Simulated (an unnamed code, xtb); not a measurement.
**Which structure has the formula C2H5AlCl?**

Only the formula C2H5AlCl is given (odd number of electrons). Aim: find the structure of lowest free energy at 298.15 K, then its properties.

The funnel: GFN2-xTB relaxations, single points with a density functional, relaxations at PBE0-D3(BJ)/def2-SVP, harmonic vibrations, and a last energy at a higher level. All values are calculated.

## 1. Possible bonding patterns

All bonding patterns within simple valence rules are listed by program: one Lewis structure each, at most two rings and one unusual centre or charged pair. O–O, O–halogen and N–halogen bonds and N–N–N chains are not drawn. That gives 13 candidates.

```
label                SMILES     spin
 c048     [CH2][AlH][CH2]Cl  doublet
 c145      [CH3][Al][CH2]Cl  doublet
 c160      [CH3][AlH][CH]Cl  doublet
 c263         [AlH][CH2]CCl  doublet
 c300        C[CH][AlH][Cl]  doublet
 c422       C[C@H]([AlH])Cl  doublet
 c466  [CH2][C@H]([AlH2])Cl  doublet
 c676        C[C]([AlH2])Cl  doublet
 c693        C[CH2][Al][Cl]  doublet
 c752         [AlH2][CH]CCl  doublet
 c824   [CH2][CH2][AlH][Cl]  doublet
 c850  [CH2][Al]([CH3])[Cl]  doublet
 c913     [AlH2][CH2][CH]Cl  doublet
```

Candidates are built by distance geometry, with a force field where one applies, in up to four conformers (letters a to d). 16 starts with atoms placed at random are added, to find patterns that the rules miss.

## 2. Cheap relaxation of all starts

All 57 starts are relaxed the same way. One of them, c623 (atoms placed at random), in full:

The input, start.xyz:

```xyz
9
c623
C     -1.404720     0.750030     1.719570
C     -2.076400    -0.305040     1.302550
Al    -0.046050     0.539590    -0.728090
Cl     0.264500    -1.045080     0.717730
H      0.933870    -0.088060     0.168210
H     -1.888410    -0.115580     0.041110
H     -1.094530    -0.286920    -2.256950
H      1.651230    -0.675700    -1.217790
H     -1.403750     0.157850    -0.862680
```

Started as:

```
xtb start.xyz --gfn 2 --opt --uhf 1
```

Output (excerpt; [...] marks lines left out):

```text
* xtb version 6.7.1
[...]
          :  # basis functions                  33          :
[...]
          :  # electrons                        23          :
[...]
          :  Hamiltonian                  GFN2-xTB          :
[...]
          :  net charge                          0          :
          :  unpaired electrons                  1          :
[...]
   *** convergence criteria satisfied after 27 iterations ***
[...]
   *** GEOMETRY OPTIMIZATION CONVERGED AFTER 62 ITERATIONS ***
[...]
   *** convergence criteria satisfied after 3 iterations ***
[...]
         ::                     SUMMARY                     ::
         :::::::::::::::::::::::::::::::::::::::::::::::::::::
         :: total energy             -12.268281794029 Eh    ::
         :: gradient norm              0.000436377999 Eh/a0 ::
         :: HOMO-LUMO gap              5.252713303427 eV    ::
         ::.................................................::
         :: SCC energy               -12.428614419843 Eh    ::
         :: -> isotropic ES            0.047623059642 Eh    ::
         :: -> anisotropic ES          0.000117039441 Eh    ::
         :: -> anisotropic XC         -0.010629270794 Eh    ::
         :: -> dispersion             -0.006252998897 Eh    ::
         :: repulsion energy           0.160332625814 Eh    ::
         :: add. restraining           0.000000000000 Eh    ::
         :: total charge               0.000000000000 e     ::
         :::::::::::::::::::::::::::::::::::::::::::::::::::::
[...]
        12        1.0001           -0.3840629             -10.4509 (HOMO)
        13                         -0.1910292              -5.1982 (LUMO)
[...]
          | TOTAL ENERGY              -12.268281794029 Eh   |
          | GRADIENT NORM               0.000436377999 Eh/α |
          | HOMO-LUMO GAP               5.252713303427 eV   |
           -------------------------------------------------
[...]
```

Hardware: 2 threads of Arm Neoverse V1, shared host.

## 3. The minima found

57 of the 57 relaxations converged; 23 ended on a minimum already found. 34 distinct structures remain, the lowest 22 here:

```csv
label,start,SMILES after,spin,energy (kcal/mol),note
c824c,drawn,[Cl][AlH]1[CH2][CH2]1 ‡,doublet,0.0,bonds changed
c693b,drawn,C[CH2][Al][Cl],doublet,0.3,
c693c,drawn,C[CH2][Al][Cl],doublet,1.0,
c300b,drawn,C[CH][AlH][Cl],doublet,3.6,
c300a,drawn and random,C[CH][AlH][Cl],doublet,4.6,
c460,random,[CH2][CH2][AlH][Cl],doublet,8.2,
c824a,drawn,[CH2][CH2][AlH][Cl],doublet,9.1,
c466b,drawn and random,[CH2][CH][AlH2][Cl] ‡,doublet,15.2,bonds changed
c850b,drawn,[CH2][Al]([CH3])[Cl],doublet,20.2,
c850a,drawn,[CH2][Al]([CH3])[Cl],doublet,22.1,
c676a,drawn,[CH3][C]1[AlH2][Cl]1 ‡,doublet,33.8,bonds changed
c913c,drawn,[CH]1[CH2][AlH2][Cl]1 ‡,doublet,35.3,bonds changed
c752c,drawn,[CH]1[CH2][Cl][AlH2]1 ‡,doublet,38.9,bonds changed
c422b,drawn,C[C@@H]1[AlH]<-[Cl]1,doublet,43.7,bonds changed
c263c,drawn,[CH2]1C[Cl]->[AlH]1,doublet,44.8,bonds changed
c752d,drawn,[AlH2][CH]CCl,doublet,53.8,
c752b,drawn,[AlH2][CH]CCl,doublet,53.8,
c145b,drawn,[CH3][Al]1[CH2][Cl]->1,doublet,53.9,bonds changed
c263d,drawn,[AlH][CH2]CCl,doublet,53.9,
c718,random and drawn,[CH3][AlH]1[CH][Cl]1 ‡,doublet,54.7,
c160b,drawn,[CH3][AlH][CH]Cl,doublet,57.0,
c160c,drawn,[CH3][AlH][CH]Cl,doublet,57.6,
```

‡ marks the bonded skeleton alone, with all bonds drawn single: no Lewis structure was assigned that passes a check against the bond lengths.

GFN2-xTB has no spin polarisation, so it can't rank spin states and is rough for open shells.

## 4. Single points on the low minima

A choice of the minima (the low ones first, two conformers of a pattern at most, up to a cap) and the lowest that fell apart get a single point at r2SCAN-D4/def2-SVP on the tight-binding geometry, and one at HF/STO-3G for comparison. The first, c824c:

The input, input.yaml:

```yaml
basis:
  gaussian:
    orbitals: def2-SVP
crystal:
  periodic: [false, false, false]
  atoms:
    - symbol: C
      position_ang: [0.434677, 0.256082, 1.968752]
    - symbol: C
      position_ang: [1.181267, -0.901545, 1.423847]
    - symbol: Al
      position_ang: [-0.849923, -1.039311, 0.946700]
    - symbol: Cl
      position_ang: [-1.546933, -0.605943, -0.904999]
    - symbol: H
      position_ang: [0.631846, 1.220963, 1.510590]
    - symbol: H
      position_ang: [0.331961, 0.302042, 3.046472]
    - symbol: H
      position_ang: [1.566143, -1.612204, 2.145205]
    - symbol: H
      position_ang: [1.868487, -0.696171, 0.608935]
    - symbol: H
      position_ang: [-1.664562, -1.986976, 1.828657]
magnetization:
  spin_polarized: true
  initial_magnetization: 1
hamiltonian:
  xc: r2scan
  dispersion: d4
scf:
  lower_state_search: "off"
```

Started as:

```
dft run input.yaml --threads 2 --pin off --max-ram 4350MiB --events-out events.jsonl --progress --plain --runs-dir runs
```

Output (excerpt; [...] marks lines left out):

```text
Warning: RAYON_NUM_THREADS=2 ignored (pool sized by the plan → 2); use --threads N
Functional definition: r2SCAN
  name "r2SCAN"
[...]
994 factors; their error is unknown
[...]
mean field -21265.10500144 eV, -781.4781947970 hartree, gradient 3.5e-6 eV, S^2 0.753330; 0 other end points of the search recorded, 0 dependent functions left out
reference -21265.10501371 eV, -781.4781952480 hartree; 24, 23 occupied and 65, 66 virtual orbitals, 994 factors
Total energy: -21265.14726027 eV, -781.4797477804 hartree
Checks for a lower state left out: stability, starts, cluster_reference, orbital_swaps, neighbouring_geometries, increment
```

Wall time 3.3 s (2 threads of Arm Neoverse V1, shared host).

Relative energies in kcal/mol, each column from its lowest structure that stays in one piece:

```csv
label,SMILES,spin,GFN2-xTB,HF/STO-3G,r2SCAN-D4/def2-SVP
c693c,C[CH2][Al][Cl],doublet,1.0,15.3,0.0
c693b,C[CH2][Al][Cl],doublet,0.3,15.2,0.1
c850b,[CH2][Al]([CH3])[Cl],doublet,20.2,0.0,1.8
c850a,[CH2][Al]([CH3])[Cl],doublet,22.1,1.6,4.6
c824c,[Cl][AlH]1[CH2][CH2]1 ‡,doublet,0.0,32.9,9.6
c300a,C[CH][AlH][Cl],doublet,4.6,12.2,10.2
c300b,C[CH][AlH][Cl],doublet,3.6,12.7,10.5
c460,[CH2][CH2][AlH][Cl],doublet,8.2,30.4,18.6
c824a,[CH2][CH2][AlH][Cl],doublet,9.1,28.7,18.6
c466b,[CH2][CH][AlH2][Cl] ‡,doublet,15.2,88.2,50.3
c676a,[CH3][C]1[AlH2][Cl]1 ‡,doublet,33.8,81.0,65.7
c752c,[CH]1[CH2][Cl][AlH2]1 ‡,doublet,38.9,81.6,67.3
c913c,[CH]1[CH2][AlH2][Cl]1 ‡,doublet,35.3,92.8,68.4
c441,[CH][C][AlH2][Cl].[H][H] ‡,doublet,61.7,172.1,104.2
```

‡ marks the bonded skeleton alone, with all bonds drawn single: no Lewis structure was assigned that passes a check against the bond lengths.

## 5. A second chance for lost patterns

Some ordinary bonding patterns rearranged or fell apart under GFN2-xTB. Their starts are relaxed at r2SCAN-D4/def2-SVP instead (label ending in r). The first, c676ar:

The input, input.yaml:

```yaml
crystal:
  periodic: [false, false, false]
  atoms:
    - {symbol: C, position_ang: [1.361184, -0.057649, 1.655814]}
    - {symbol: C, position_ang: [0.580821, -1.135332, 0.925872]}
    - {symbol: Al, position_ang: [-1.256449, -1.227096, 1.577153]}
    - {symbol: Cl, position_ang: [0.542623, -0.757167, -0.843455]}
    - {symbol: H, position_ang: [1.427874, -0.317343, 2.705747]}
    - {symbol: H, position_ang: [2.402985, -0.006046, 1.226723]}
    - {symbol: H, position_ang: [0.907863, 0.977841, 1.492055]}
    - {symbol: H, position_ang: [-1.563147, -1.593904, 3.097593]}
    - {symbol: H, position_ang: [-2.528981, -1.029472, 0.615179]}
basis:
  gaussian:
    orbitals: def2-SVP
magnetization:
  spin_polarized: true
  initial_magnetization: 1
hamiltonian:
  xc: r2scan
  dispersion: d4
relax:
  f_tol: 0.01
```

Started as:

```
dft run input.yaml --threads 2 --pin off --max-ram 4350MiB --events-out events.jsonl --progress --plain --runs-dir runs
```

Output (excerpt; [...] marks lines left out):

```text
Warning: RAYON_NUM_THREADS=2 ignored (pool sized by the plan → 2); use --threads N
[...]
Functional definition: r2SCAN
  name "r2SCAN"
[...]
994 factors; their error is unknown
[...]
mean field -21262.42946790 eV, -781.3798707529 hartree, gradient 2.5e-5 eV, S^2 0.757284; 0 other end points of the search recorded, 0 dependent functions left out
[...]
reference -21262.42948078 eV, -781.3798712265 hartree; 24, 23 occupied and 65, 66 virtual orbitals, 994 factors
[...]
Atom 4 at     1.289126    -0.156454     2.731737 Å, force    -0.001030    -0.000049     0.000110 eV/Å
Atom 5 at     2.350404    -0.564475     1.349305 Å, force    -0.000447    -0.001257     0.000276 eV/Å
Atom 6 at     1.611331     1.042061     1.442288 Å, force    -0.000245     0.000375    -0.000445 eV/Å
Atom 7 at    -1.539149    -1.461196     3.135254 Å, force    -0.000936    -0.000581    -0.000191 eV/Å
Atom 8 at    -2.520925    -1.769445     0.534300 Å, force     0.001677     0.000538     0.001316 eV/Å
Dipole moment:     0.201024     0.081136     0.203955 e Å
```

Run time: 63 s. Hardware: 2 threads of Arm Neoverse V1, shared host.

Energies at r2SCAN-D4/def2-SVP after that relaxation, from the lowest structure of the screen (which was not relaxed at this level):

| label | SMILES | spin | energy (kcal/mol) |
| --- | --- | --- | --- |
| c676ar | C[C]([AlH2])Cl | doublet | 56.0 |

## 6. Refinement at PBE0-D3(BJ)/def2-SVP

6 candidates are relaxed at PBE0-D3(BJ)/def2-SVP (chosen among the lowest in one piece). The first, c693c:

The input, input.yaml:

```yaml
crystal:
  periodic: [false, false, false]
  atoms:
    - {symbol: C, position_ang: [2.178112, 0.026140, 0.427507]}
    - {symbol: C, position_ang: [0.688475, -0.314073, 0.552301]}
    - {symbol: Al, position_ang: [0.324659, -2.216448, 1.222209]}
    - {symbol: Cl, position_ang: [1.773264, -3.628383, 1.535973]}
    - {symbol: H, position_ang: [2.316104, 1.046086, 0.066312]}
    - {symbol: H, position_ang: [2.676610, -0.064791, 1.391601]}
    - {symbol: H, position_ang: [2.671676, -0.651813, -0.267712]}
    - {symbol: H, position_ang: [0.207928, 0.407935, 1.226988]}
    - {symbol: H, position_ang: [0.205260, -0.171203, -0.424502]}
basis:
  gaussian:
    orbitals: def2-SVP
magnetization:
  spin_polarized: true
  initial_magnetization: 1
hamiltonian:
  xc: {name: PBE0}
  dispersion: d3bj
relax:
  f_tol: 0.003
```

Started as:

```
dft run input.yaml --threads 2 --pin off --max-ram 4350MiB --events-out events.jsonl --progress --plain --runs-dir runs
```

Output (excerpt; [...] marks lines left out):

```text
Warning: RAYON_NUM_THREADS=2 ignored (pool sized by the plan → 2); use --threads N
[...]
Functional definition: PBE0
  name "PBE0"
[...]
944 factors; integrals over basis functions are off by at most 3.0e-4 eV
[...]
mean field -21258.52355666 eV, -781.2363311624 hartree, gradient 3.4e-5 eV, S^2 0.752879; 0 other end points of the search recorded, 0 dependent functions left out
[...]
Atom 4 at     2.348782     0.972351    -0.023739 Å, force    -0.000230    -0.000332     0.000298 eV/Å
Atom 5 at     2.668527     0.042975     1.451608 Å, force    -0.000270    -0.000093    -0.000369 eV/Å
Atom 6 at     2.710452    -0.765140    -0.119440 Å, force    -0.000489     0.000237     0.000187 eV/Å
Atom 7 at     0.156024     0.445008     1.187053 Å, force     0.000089     0.000051    -0.000424 eV/Å
Atom 8 at     0.195156    -0.299253    -0.403328 Å, force     0.000091    -0.000076     0.000088 eV/Å
Dipole moment:    -0.221195     0.348381    -0.033323 e Å
```

Run time: 74 s. Hardware: 2 threads of Arm Neoverse V1, shared host.

Energy change by step (eV): 0.0000, -0.1304, -0.1407, -0.1421, -0.1423, -0.1424, -0.1424, -0.1424, -0.1424, -0.1424, -0.1424, -0.1424, -0.1425, -0.1425, -0.1426, -0.1426, -0.1426, -0.1427, -0.1427, -0.1427, -0.1427, -0.1427.

After the run. Bond lengths: C1–C2 1.526 Å, C2–Al3 1.986 Å, Al3–Cl4 2.133 Å, C1–H5 1.103 Å, C1–H6 1.101 Å, C1–H7 1.101 Å, C2–H8 1.104 Å, C2–H9 1.107 Å. Some angles: C1–C2–Al3 115.0°, C2–Al3–Cl4 115.9°, C1–C2–H8 111.9°, C1–C2–H9 111.2°, Al3–C2–H8 108.1°, Al3–C2–H9 104.7°, C2–C1–H5 111.5°, C2–C1–H6 111.8°, C2–C1–H7 111.8°, H8–C2–H9 105.2°.

## 7. After refinement

```csv
label,spin,r2SCAN-D4/def2-SVP (kcal/mol),"PBE0-D3(BJ)/def2-SVP, relaxed (kcal/mol)",time,note
c693c,doublet,0.0,0.0,74 s,
c693b,doublet,0.1,0.2,26 s,
c850b,doublet,1.8,6.3,67 s,
c850a,doublet,4.6,6.3,55 s,same minimum as c850b
c824c,doublet,9.6,8.6,29 s,
c300a,doublet,10.2,12.8,29 s,
```

c693c: Bond lengths: C1–C2 1.526 Å, C2–Al3 1.986 Å, Al3–Cl4 2.133 Å, C1–H5 1.103 Å, C1–H6 1.101 Å, C1–H7 1.101 Å, C2–H8 1.104 Å, C2–H9 1.107 Å. Some angles: C1–C2–Al3 115.0°, C2–Al3–Cl4 115.9°, C1–C2–H8 111.9°, C1–C2–H9 111.2°, Al3–C2–H8 108.1°, Al3–C2–H9 104.7°, C2–C1–H5 111.5°, C2–C1–H6 111.8°, C2–C1–H7 111.8°, H8–C2–H9 105.2°.

c693b: Bond lengths: C1–C2 1.523 Å, C2–Al3 1.984 Å, Al3–Cl4 2.131 Å, C1–H5 1.102 Å, C1–H6 1.102 Å, C1–H7 1.102 Å, C2–H8 1.106 Å, C2–H9 1.107 Å. Some angles: C1–C2–Al3 117.8°, C2–Al3–Cl4 115.5°, C1–C2–H8 111.6°, C1–C2–H9 111.6°, Al3–C2–H8 104.8°, Al3–C2–H9 104.7°, C2–C1–H5 111.9°, C2–C1–H6 111.8°, C2–C1–H7 111.9°, H8–C2–H9 105.3°.

c850b: Bond lengths: C1–Al3 1.922 Å, C2–Al3 1.943 Å, Al3–Cl4 2.119 Å, C1–H5 1.099 Å, C1–H6 1.098 Å, C2–H7 1.103 Å, C2–H8 1.101 Å, C2–H9 1.103 Å. Some angles: C1–Al3–C2 125.5°, C1–Al3–Cl4 116.3°, C2–Al3–Cl4 118.2°, Al3–C1–H5 124.0°, Al3–C1–H6 123.8°, Al3–C2–H7 110.8°, Al3–C2–H8 112.6°, Al3–C2–H9 110.8°, H5–C1–H6 112.2°, H7–C2–H8 108.0°.

c850a: Bond lengths: C1–Al3 1.922 Å, C2–Al3 1.943 Å, Al3–Cl4 2.119 Å, C1–H5 1.099 Å, C1–H6 1.098 Å, C2–H7 1.103 Å, C2–H8 1.101 Å, C2–H9 1.102 Å. Some angles: C1–Al3–C2 125.5°, C1–Al3–Cl4 116.3°, C2–Al3–Cl4 118.3°, Al3–C1–H5 124.0°, Al3–C1–H6 123.8°, Al3–C2–H7 110.6°, Al3–C2–H8 112.5°, Al3–C2–H9 111.0°, H5–C1–H6 112.2°, H7–C2–H8 107.8°.

## 8. Are they minima? Harmonic frequencies

The lowest few in one piece go on as finalists (c824c, c300a drop out). Harmonic vibrations at PBE0-D3(BJ)/def2-SVP test each finalist and give the zero-point energy and the thermal terms. The first, c693c:

The input, input.yaml:

```yaml
crystal:
  periodic: [false, false, false]
  atoms:
    - {symbol: C, position_ang: [2.177813, -0.000779, 0.466636]}
    - {symbol: C, position_ang: [0.688992, -0.313538, 0.587520]}
    - {symbol: Al, position_ang: [0.264007, -2.102853, 1.336546]}
    - {symbol: Cl, position_ang: [1.832336, -3.545322, 1.247821]}
    - {symbol: H, position_ang: [2.348782, 0.972351, -0.023739]}
    - {symbol: H, position_ang: [2.668527, 0.042975, 1.451608]}
    - {symbol: H, position_ang: [2.710452, -0.765140, -0.119440]}
    - {symbol: H, position_ang: [0.156024, 0.445008, 1.187053]}
    - {symbol: H, position_ang: [0.195156, -0.299253, -0.403328]}
basis:
  gaussian:
    orbitals: def2-SVP
magnetization:
  spin_polarized: true
  initial_magnetization: 1
scf:
  lower_state_search: "off"
hamiltonian:
  xc: pbe0
  dispersion: d3bj
phonons: {}
```

Started as:

```
dft run input.yaml --threads 2 --pin off --max-ram 4350MiB --events-out events.jsonl --progress --plain --runs-dir runs
```

Output (excerpt; [...] marks lines left out):

```text
Warning: RAYON_NUM_THREADS=2 ignored (pool sized by the plan → 2); use --threads N
Functional definition: PBE0
  name "PBE0"
[...]
945 factors; integrals over basis functions are off by at most 2.8e-4 eV
[...]
mean field -21258.66239891 eV, -781.2414335210 hartree, gradient 3.9e-6 eV, S^2 0.752711; 0 other end points of the search recorded, 0 dependent functions left out
[...]
Atom 7 at     0.156024     0.445008     1.187053 Å, force     0.000080     0.000067    -0.000436 eV/Å
Atom 8 at     0.195156    -0.299253    -0.403328 Å, force     0.000072    -0.000096     0.000099 eV/Å
Dipole moment:    -0.221193     0.348380    -0.033322 e Å
Vibrations: 26.12 106.21 203.50 289.54 469.63 553.54 600.17 909.30 948.08 1044.59 1176.70 1231.19 1390.18 1419.44 1467.03 1474.16 3036.79 3046.32 3099.53 3129.89 3150.77 cm⁻¹, zero-point energy 1.783677 eV
Checks for a lower state left out: stability, starts, cluster_reference, orbital_swaps, neighbouring_geometries, increment
```

It took 1.8 min on 2 threads of Arm Neoverse V1, shared host.

## 9. Zero-point energy and free-energy terms

At 298.15 K and 1 atm, ideal gas, rigid rotor and harmonic oscillator:

```
label                SMILES     spin  point group  lowest mode (cm⁻¹)  zero-point (kcal/mol)  G − E (kcal/mol)
c693c        C[CH2][Al][Cl]  doublet           C1                  26                   41.1              20.6
c693b        C[CH2][Al][Cl]  doublet           Cs                  36                   41.0              21.1
c850b  [CH2][Al]([CH3])[Cl]  doublet           Cs                  35                   37.7              17.3
```

Chiral structures get −RT ln 2 for their mirror image.

## 10. Last filter: a higher level

Single points at CCSD(T)/def2-SVP + MP2/def2-TZVPP - MP2/def2-SVP on the refined geometries decide the order.

c693c, CCSD(T)/def2-SVP:

Changes to input.yaml since step 8:

```diff
@@ -13,12 +13,5 @@
 basis:
-  gaussian:
-    orbitals: def2-SVP
-magnetization:
-  spin_polarized: true
-  initial_magnetization: 1
-scf:
-  lower_state_search: "off"
-hamiltonian:
-  xc: pbe0
-  dispersion: d3bj
-phonons: {}
+  gaussian: {orbitals: def2-SVP}
+magnetization: {spin_polarized: true, initial_magnetization: 1}
+correlation: {method: ccsd_t, frozen_orbitals: {Al: 5, H: 0, C: 1, Cl: 5}}
+scf: {omitted_lower_state_checks: [cluster_reference]}
```

Started as:

```
dft run input.yaml --threads 2 --pin off --max-ram 4350MiB --events-out events.jsonl --progress --plain --runs-dir runs
```

Output (excerpt; [...] marks lines left out):

```text
Warning: RAYON_NUM_THREADS=2 ignored (pool sized by the plan → 2); use --threads N
Functional definition: HF
  name "HF"
[...]
872 factors; integrals over basis functions are off by at most 1.1e-3 eV
[...]
mean field -21220.30804613 eV, -779.8319370540 hartree, gradient 3.2e-6 eV, S^2 0.756336; 0 other end points of the search recorded, 0 dependent functions left out
12 core orbitals not correlated: weight in the atoms' cores, before any rotation towards them, 1.000 or more for the frozen orbitals, at most 0.000 for the correlated occupied ones
reference -21220.30804613 eV, -779.8319370540 hartree; 12, 11 occupied and 65, 66 virtual orbitals, 872 factors
second order -12.64588697 eV of doubles, -0.00000000 eV of singles
cycle   1  -13.54281026 eV  change   -9.0e-1 eV  update   7.5e-2
[...]
cycle  10  -13.93976756 eV  change    4.6e-7 eV  update   1.7e-5
perturbative correction -0.37860756 eV, -0.0139135710 hartree
Total energy: -21234.62642125 eV, -780.3581276341 hartree
Checks for a lower state left out: cluster_reference
```

Run time: 11 s. Hardware: 2 threads of Arm Neoverse V1, shared host.

## 11. c693c at MP2/def2-TZVPP

Changes to input.yaml since step 10:

```diff
@@ -13,5 +13,5 @@
 basis:
-  gaussian: {orbitals: def2-SVP}
+  gaussian: {orbitals: def2-TZVPP}
+total_charge: 0
 magnetization: {spin_polarized: true, initial_magnetization: 1}
-correlation: {method: ccsd_t, frozen_orbitals: {Al: 5, H: 0, C: 1, Cl: 5}}
-scf: {omitted_lower_state_checks: [cluster_reference]}
+correlation: {method: mp2, frozen_orbitals: {Al: 5, H: 0, C: 1, Cl: 5}}
```

Started as:

```
dft run input.yaml --threads 2 --pin off --max-ram 4350MiB --events-out events.jsonl --progress --plain --runs-dir runs
```

Output (excerpt; [...] marks lines left out):

```text
Warning: RAYON_NUM_THREADS=2 ignored (pool sized by the plan → 2); use --threads N
Functional definition: HF
  name "HF"
[...]
1256 factors; integrals over basis functions are off by at most 1.2e-3 eV
[...]
mean field -21229.24157100 eV, -780.1602380374 hartree, gradient 5.0e-6 eV, S^2 0.757386; 0 other end points of the search recorded, 0 dependent functions left out
12 core orbitals not correlated: weight in the atoms' cores, before any rotation towards them, 1.000 or more for the frozen orbitals, at most 0.000 for the correlated occupied ones
reference -21229.24157100 eV, -780.1602380374 hartree; 12, 11 occupied and 192, 193 virtual orbitals, 1256 factors
second order -16.23871086 eV of doubles, -0.00000000 eV of singles
Total energy: -21245.48028186 eV, -780.7569996547 hartree
```

Wall time 6 s (2 threads of Arm Neoverse V1, shared host).

[end of part 1 of 2]
